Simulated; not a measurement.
# Na2H6Pt: a trial structure relaxed, part 3 of 3

Where does Na2H6Pt go from the start given, Sc6FeSb2 type (P-62m, No. 189)?

DFT PBE, scalar-relativistic, plane waves, PAW. The steps go on from the part before.

## Step 6: Relaxing again on a mesh for the new cell

The input, input.yaml:

```yaml
crystal:
  lattice:
    - [5.7448762294, 0.0, 0.0]
    - [-2.8724381147, 4.9752087563, 0.0]
    - [0.0, 0.0, 3.2610574981]
  atoms:
    - { symbol: Na, position: [0.3333333333, 0.6666666667, 0.0] }
    - { symbol: Na, position: [0.6666666667, 0.3333333333, 0.0] }
    - { symbol: H, position: [0.1694142082, 0.0, 0.0] }
    - { symbol: H, position: [0.8305857918, 0.8305857918, 0.0] }
    - { symbol: H, position: [0.0, 0.1694142082, 0.0] }
    - { symbol: H, position: [0.6890436484, 0.0, 0.5] }
    - { symbol: H, position: [0.3109563516, 0.3109563516, 0.5] }
    - { symbol: H, position: [0.0, 0.6890436484, 0.5] }
    - { symbol: Pt, position: [0.0, 0.0, 0.5] }
basis:
  ecutwfc: 420
kpoints:
  mp_grid: { grid: [12, 12, 12] }
hamiltonian:
  xc: pbe
scf:
  occupations: { method: gaussian, width: 0.1 }
output:
  forces: true
  stress: true
  eigenvalues: true
relax:
  adjacent_minimum: "off"
  f_tol: 0.01
  max_steps: 80
  cell: { stress_tol: 0.05 }
```

Command:

```console
$ dft run input.yaml --threads 1 --pin off --max-ram 2560MiB --backend cpu --events-out ev --progress --plain --runs-dir out
```

The program printed:

```text
Warning: RAYON_NUM_THREADS=1 ignored (pool sized by the plan → 1); use --threads N
Engine: dft, aarch64-unknown-linux-gnu
Pseudopotentials: kind: paw
Pseudopotential: Na, paw, valence charge 9, recommended cutoff 420 eV (normal), Na.paw
Pseudopotential: H, paw, valence charge 1, recommended cutoff 420 eV (normal), H.paw
Pseudopotential: Pt, paw, valence charge 18, recommended cutoff 420 eV (normal), Pt.paw
Functional definition: PBE
  parameter kappa = 0.804
  parameter beta = 0.06672455060314922
  exchange = pbe_x(kappa = kappa, mu = beta*pi^2/3)
  correlation = pbe_c(beta = beta)
Crystal: 9 atoms, lattice volume = 93.207 Å³
Basis set: ecut = 420 eV, 1811 PW (Γ), exchange–correlation on 80×80×48 points (8 copies of the dense FFT grid, shifted against one another)
Bands: 30, of which v1, the nominal top of the filled ones, is band 21 counted from 1 (20 counted from 0)
Symmetry: 12 space group operations
Space group: P-62m (ITA 189), of the structure as read, at distance tolerance 4.5e-5 Å
k-points: 133 of 1728 (time reversal used)
Non-local potential: Na, projectors of the file, l = 0: 3, l = 1: 2, l = 2: 1
Non-local potential: H, projectors of the file, l = 0: 2, l = 1: 1
Non-local potential: Pt, projectors of the file, l = 0: 3, l = 1: 2, l = 2: 2, l = 3: 1
PAW form: soft (Blöchl's): semilocal exchange-correlation on the pseudo side does not see the compensation charge
PAW one-centre angular grid: Na, 110 points (default); XC on 64 Gauss nodes
PAW one-centre angular grid: H, 110 points (default); XC on 64 Gauss nodes
PAW one-centre angular grid: Pt, 590 points (default); XC on 64 Gauss nodes
Initial density: superposition of atomic densities (neutral atoms: chi_scale 0, normalization atom), corrected by the library's trained network
Initial wavefunctions: pseudopotential atomic-orbital guess
Functional: x = pbe(κ = 0.804, μ = 0.2195149727645171), c = pbe(β = 0.06672455060314922)
SCF iter   1: F=—  HF=-15589.110624 eV  |F-HF|=—  |Δ(HF+E_count)|=         —  Δρ=7.17e-3  dr2=6.28e-2  ethr=1.77e-3  ⟨swp⟩=5.8  Hψ=16788  notcnv=0  defer=85
preconditioner: auto → Kerker (q_TF=auto, 2.389 Å⁻¹)  [metal: Δε(μ)=0.008 eV  Ē_g=9.987 eV  σ=0.100 eV  W_gap=0.05  n_scr=26 (ndim 8)  ℏωp=16.3 eV  f_vac=0.000  D(μ)=1.95/eV (n_scr^D=8)]
SCF iter   2: F=—  HF=-15589.104766 eV  |F-HF|=—  |Δ(HF+E_count)|=   5.86e-3  Δρ=2.64e-3  dr2=5.46e-3  ethr=1.50e-4  ⟨swp⟩=1.4  Hψ=5181  notcnv=0  defer=112
SCF iter   3: F=—  HF=-15589.106546 eV  |F-HF|=—  |Δ(HF+E_count)|=   1.78e-3  Δρ=1.38e-3  dr2=1.74e-3  ethr=1.30e-5  ⟨swp⟩=1.4  Hψ=3682  notcnv=0  defer=112
SCF iter   4: F=—  HF=-15589.107648 eV  |F-HF|=—  |Δ(HF+E_count)|=   1.10e-3  Δρ=3.43e-4  dr2=2.00e-4  ethr=4.15e-6  ⟨swp⟩=2.0  Hψ=4756  notcnv=0  defer=112
SCF iter   5: F=—  HF=-15589.107750 eV  |F-HF|=—  |Δ(HF+E_count)|=   1.02e-4  Δρ=1.04e-4  dr2=1.66e-5  ethr=4.77e-7  ⟨swp⟩=2.1  Hψ=4738  notcnv=0  defer=112
SCF iter   6: F=—  HF=-15589.107710 eV  |F-HF|=—  |Δ(HF+E_count)|=   3.98e-5  Δρ=3.72e-5  dr2=1.11e-6  ethr=3.96e-8  ⟨swp⟩=2.8  Hψ=5851  notcnv=0  defer=112
SCF iter   7: F=—  HF=-15589.107711 eV  |F-HF|=—  |Δ(HF+E_count)|=   2.51e-7  Δρ=1.29e-5  dr2=1.91e-7  ethr=2.64e-9  ⟨swp⟩=2.1  Hψ=5647  notcnv=0  defer=112
SCF iter   8: F=-15589.107711 eV  HF=-15589.107711 eV  |F-HF|=8.44e-10  |Δ(HF+E_count)|=   3.95e-8  Δρ=4.56e-6  dr2=1.65e-8  ethr=2.38e-10  ⟨swp⟩=8.5  Hψ=16040  notcnv=0
SCF 1 converged in 8 iterations: F = -15589.107711 eV  dr2 = 1.65e-8
relax step   1: F+E_penalty+E_count = -15589.10771058 eV  Δ(F+E_penalty+E_count) = +0.000e0 eV  max|allowed force component| = 3.640e-4 eV/Å  Δτ_max = 0.0000 Å  P = +0.000 GPa  Ω = 93.207 Å³  (8 SCF iters, dr2 threshold 1.00e-7 eV, accepted)
Initial density: handed on by an earlier stage of this run
Initial wavefunctions: pseudopotential atomic-orbital guess (no wavefunctions were taken with the density)
iter 1 solved again at ethr=1.12e-7 eV; its pass at ethr=3.10e-3 eV (dr2=4.69e-5 eV) is discarded
SCF iter   1: F=—  HF=-15589.107749 eV  |F-HF|=—  |Δ(HF+E_count)|=         —  Δρ=4.60e-6  dr2=1.63e-8  ethr=1.12e-7  ⟨swp⟩=3.0  Hψ=25683  notcnv=0
eigensolver tolerance schedule: the retry pair's looser diagonalisation over-reported the residual by 2877.80 of it (diagonalisation noise at 0.12 of the residual, at the tolerance the schedule requests for it); recorded, not acted on — ethr = c·dr2/N_el stays at c = 1.0e-1
preconditioner: auto → Kerker (q_TF=auto, 2.389 Å⁻¹)  [metal: Δε(μ)=0.013 eV  Ē_g=9.913 eV  σ=0.100 eV  W_gap=0.07  n_scr=26 (ndim 8)  ℏωp=16.3 eV  f_vac=0.000  D(μ)=1.99/eV (n_scr^D=8)]
SCF iter   2: F=—  HF=-15589.107711 eV  |F-HF|=—  |Δ(HF+E_count)|=   3.81e-5  Δρ=2.42e-6  dr2=5.89e-9  ethr=3.88e-11  ⟨swp⟩=2.3  Hψ=6839  notcnv=0
SCF iter   3: F=—  HF=-15589.107711 eV  |F-HF|=—  |Δ(HF+E_count)|=   3.22e-9  Δρ=1.26e-6  dr2=1.99e-9  ethr=1.40e-11  ⟨swp⟩=1.3  Hψ=4262  notcnv=0
SCF iter   4: F=—  HF=-15589.107711 eV  |F-HF|=—  |Δ(HF+E_count)|=   1.36e-9  Δρ=3.45e-7  dr2=1.08e-10  ethr=4.75e-12  ⟨swp⟩=2.1  Hψ=5304  notcnv=0
SCF iter   5: F=-15589.107711 eV  HF=-15589.107711 eV  |F-HF|=1.09e-11  |Δ(HF+E_count)|=  5.28e-11  Δρ=1.52e-7  dr2=2.54e-11  ethr=1.00e-12  ⟨swp⟩=4.3  Hψ=11526  notcnv=0
SCF 2 converged in 5 iterations: F = -15589.107711 eV  dr2 = 2.54e-11
relax step   2: F+E_penalty+E_count = -15589.10771058 eV  Δ(F+E_penalty+E_count) = -5.166e-9 eV  max|allowed force component| = 3.638e-4 eV/Å  Δτ_max = 0.0000 Å  P = +0.000 GPa  Ω = 93.207 Å³  stress off target by 3.02e-2 GPa  SCF on the basis re-selected at this cell (its energy is not comparable with the rows above)  (5 SCF iters)
basis re-selected at this cell: Δ(F+E_penalty+E_count) = -5.166e-9 eV, ΔP = -0.000 GPa vs the last step (what re-selecting the basis moved, of the pressure what is left beyond the Pulay correction that the steps carried, after the strain that the cell walked since its last selection, with what the two solves' SCF thresholds leave and, on support functions, any second-order correction that the steps lacked; it is no measure of the basis error at this ecutwfc). This SCF's stress stands 3.02e-2 GPa from its target on what of the cell is left free (relax.cell.stress_tol is 5.00e-2 GPa) and its largest allowed force component is 3.64e-4 eV/Å (relax.f_tol is 1.00e-2 eV/Å): within both
SCF converged after 5 iterations
Free energy (F): -15589.107711 eV
Harris-Foulkes:  -15589.107711 eV  (|F-HF|=1.09e-11)
Internal energy: -15589.097782 eV  (E = F + TS)
E sigma→0 (E₀):  -15589.102746 eV
Entropy (-TS):   -0.009929 eV (-1.103 meV/atom)
Fermi energy:    6.677276 eV
--- Per-component energies (eV) ---
  E_band       = -868.025670
  E_kinetic    = 954.762374
  E_local      = -5530.589842  (includes V_loc(G=0)·N_el)
  E_nonlocal   = 435.973509
  E_hartree    = 2056.881218
  E_xc         = -392.465804
  E_vxc        = -471.333826  (∫ρ·V_xc dr)
  E_paw        = -9982.239193  (= ΣΔE_a)
  E_vpaw       = -370.594042  (= ΣTr[D̂ρ^β])
  E_aug_tail   = -0.006427  (compensation charges beyond the density's cutoff)
  E_ewald      = -3131.413618
  E_smearing   = -0.009929  (= −TS)
  E_closure    = -0.000000  (closes the sum)
  Σ components = -15589.107711   (vs F -15589.107711, Δ=0.00e0)
--- Forces (eV/Å), atoms counted from 1 ---
  atom   1  Na    -0.00000000    -0.00000000     0.00000000
  atom   2  Na    -0.00000000     0.00000000     0.00000000
  atom   3  H      0.00005594    -0.00000000     0.00000000
  atom   4  H     -0.00002797    -0.00004845     0.00000000
  atom   5  H     -0.00002797     0.00004845     0.00000000
  atom   6  H     -0.00036380    -0.00000000     0.00000000
  atom   7  H      0.00018190     0.00031506     0.00000000
  atom   8  H      0.00018190    -0.00031506     0.00000000
  atom   9  Pt    -0.00000000    -0.00000000    -0.00000000
  max |Σ_I F_I| component: 2.09e-17 eV/Å
--- Stress (GPa, compression-positive) ---
       -0.014749      -0.000000      -0.000000
       -0.000000      -0.014749       0.000000
       -0.000000       0.000000       0.030229
  P = ⅓ Tr σ = 0.0002 GPa (0.002 kbar)
--- Band table (eV; the first three rows and the last of 133) ---
  k-point 0: bands = ["-93.6405", "-47.9197", "-47.8156", "-47.8156", "-46.8484", "-46.8435", "-18.7941", "-18.7941", "-18.7531", "-18.7531", "-18.7237", "-18.7158", "-5.0302", "-0.8428", "0.1448", "0.1448", "1.7325", "1.7325", "2.2425", "2.2425", "6.2748", "6.6744", "6.6744", "9.0787", "10.2689", "11.7762", "11.7762", "13.6100", "16.2123", "17.3197"]
  k-point 1: bands = ["-93.6404", "-47.9229", "-47.8153", "-47.8153", "-46.8481", "-46.8433", "-18.7935", "-18.7935", "-18.7526", "-18.7526", "-18.7287", "-18.7203", "-4.8911", "-0.7949", "0.1682", "0.1682", "1.2363", "1.2363", "2.7657", "2.7657", "6.3107", "6.7390", "6.7390", "9.1752", "9.6790", "11.7934", "11.7934", "13.5491", "16.4530", "16.4530"]
  k-point 2: bands = ["-93.6402", "-47.9319", "-47.8145", "-47.8145", "-46.8474", "-46.8426", "-18.7917", "-18.7917", "-18.7512", "-18.7512", "-18.7422", "-18.7327", "-4.4829", "-0.6645", "0.2177", "0.2177", "0.6375", "0.6375", "3.4575", "3.4575", "6.3692", "6.9329", "6.9329", "8.4277", "9.4583", "11.7871", "11.7871", "13.6123", "14.9998", "14.9998"]
  k-point 132: bands = ["-93.6394", "-47.9685", "-47.8113", "-47.8113", "-46.8420", "-46.8420", "-18.7900", "-18.7900", "-18.7900", "-18.7652", "-18.7652", "-18.7404", "-1.5016", "-0.7512", "-0.7512", "-0.1900", "0.5640", "0.5640", "3.7157", "4.0570", "4.0570", "7.7085", "7.7085", "9.9376", "10.8973", "10.8973", "11.3764", "11.3764", "11.5822", "15.7212"]
--- Relaxed structure (1 steps of the walk, 1 accepted, 1 SCFs on fresh bases) ---
  F+E_penalty+E_count = -15589.10771058 eV   max|allowed force component| = 3.638e-4 eV/Å   (the final SCF, on the basis selected at the relaxed cell)
  cell:  # Å, volume = 93.2074 Å³
    - [5.7448762294243885, 0.0, 0.0]
    - [-2.8724381147121942, 4.975208756278879, 0.0]
    - [0.0, 0.0, 3.2610574981]
  atoms:
    - { symbol: Na, position: [0.3333333333333333, 0.6666666666666667, 0.0] }
    - { symbol: Na, position: [0.6666666666666667, 0.33333333333333337, 0.0] }
    - { symbol: H, position: [0.1694142082, 0.0, 0.0] }
    - { symbol: H, position: [0.8305857918000001, 0.8305857918000001, 0.0] }
    - { symbol: H, position: [0.0, 0.1694142082, 0.0] }
    - { symbol: H, position: [0.6890436484, 0.0, 0.5000000000000001] }
    - { symbol: H, position: [0.3109563516, 0.3109563516, 0.5000000000000001] }
    - { symbol: H, position: [5.551115123125783e-17, 0.6890436484000001, 0.5000000000000001] }
    - { symbol: Pt, position: [0.0, 0.0, 0.5000000000000001] }
```

Run time: 71 s. Hardware: 1 thread of Arm Neoverse V1, shared host; peak memory 0.55 GiB.

Relaxation path:

| step | energy from step 1 (eV/cell) | largest force component (eV/Å) | pressure (GPa) | volume (Å³) |
| --- | --- | --- | --- | --- |
| 1 | 0.0000 | 0.0004 | 0.00 | 93.21 |
| 2 | 0.0000 | 0.0004 | 0.00 | 93.21 |

Step 1 is the start. Step 2 repeats the geometry before it on a plane-wave basis chosen anew for that cell, so its energy need not be comparable with the rows above.

|  | before | after | change |
| --- | --- | --- | --- |
| a (Å) | 5.745 | 5.745 | 0.0 % |
| b (Å) | 5.745 | 5.745 | 0.0 % |
| c (Å) | 3.261 | 3.261 | 0.0 % |
| volume (Å³/atom) | 10.36 | 10.36 | 0.0 % |
| shortest distance (Å) | 1.686 | 1.686 | 0.0 % |
| space group (0.01 Å) | P-62m | P-62m | same |

Forces and stress were held to the start's 12 operations: a distortion of lower symmetry was not tested.

## Step 7: Results

This closing draws on all 3 parts. Changes of volume or cell count from the first structure of part 1.

Formation energies count from the elements, computed with the same settings in runs not shown here.

```
                          quantity                                                                       value
                              cell  a = 5.745 Å, b = 5.745 Å, c = 3.261 Å, α = 90.00°, β = 90.00°, γ = 120.00°
                       space group                                                             P-62m (No. 189)
                            volume                                                               10.36 Å³/atom
                   gap on the mesh                                                                none (metal)
formation energy from the elements                                                              +0.220 eV/atom
```

**Reading.** The space group stayed P-62m, and from the first guess the volume went from 11.01 to 10.36 Å³/atom. The formation energy of +0.22 eV/atom is positive, so the elements lie lower than this structure; another structure of the compound can lie lower. Spin-orbit coupling is left out for Pt.
